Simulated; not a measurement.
# LaCu2Ge2: the cost of one run

Program: an electronic-structure code. Level of theory: DFT, r2SCAN, no spin polarisation, plane waves, PAW. These are calculated values, not measurements.

## (1) The system as given

It takes space group I4/mmm (No. 139, tetragonal). The conventional cell has a = 4.225 Å, b = 4.225 Å, c = 10.548 Å, α = 90.00°, β = 90.00°, γ = 90.00°. Ge (site symmetry 4mm) is surrounded by 1 Ge at 2.49 Å and 4 Cu at 2.53 Å. Around La (site symmetry 4/mmm) lie 8 Ge at 3.24 Å and 8 Cu at 3.38 Å. Around Cu (site symmetry -4m2) lie 4 Ge at 2.53 Å.

Its coordinates follow in the input file.

It starts from an earlier solution of the starting cell (checkpoint.read).

## (2) Relaxing

input.yaml

```yaml
crystal:
  lattice:
    - [0.0, 4.224999, 0.0]
    - [4.224999, 0.0, 0.0]
    - [2.1125, 2.1125, -5.274085]
  atoms:
    - { symbol: Ge, position: [0.382, 0.382, 0.236] }
    - { symbol: Ge, position: [0.618, 0.618, 0.764] }
    - { symbol: La, position: [0.0, 0.0, 0.0] }
    - { symbol: Cu, position: [0.75, 0.25, 0.5] }
    - { symbol: Cu, position: [0.25, 0.75, 0.5] }
  symmetry: { tolerance: 0.0003 }
kpoints:
  mp_grid: { grid: [7, 7, 7], shift: [0, 0, 0] }
magnetization:
  spin_polarized: false
scf:
  occupations: { method: gaussian, width: 0.2189 }
  lower_state_search: "off"
hamiltonian:
  pseudopotentials: { kind: paw }
  xc: r2scan
basis:
  ecutwfc: 500
  fft_grid_basis: typed
relax:
  max_steps: 40
  cell: { p_target: 0.0 }
output:
  forces: true
  stress: true
  eigenvalues: true
  bader: true
  populations: true
  elf: true
  write_potential: true
  volumetric_format: npy
  dos:
    e_range: [-12, 8]
    de: 0.05
    projected: { site_lists: { Cu: [Cu], Ge: [Ge], La: [La] } }
  write_density: true
checkpoint:
  read: saved_state
```

Run with:

```bash
> dft run input.yaml --threads 2 --pin off --max-ram 2560MiB --backend cpu --events-out ev --progress --plain --runs-dir out
```

**Question.** How long does this run take on 2 threads of Arm Neoverse N1, shared host, and how much memory does it need?

About 2.9 min, with a peak of 0.73 GiB.
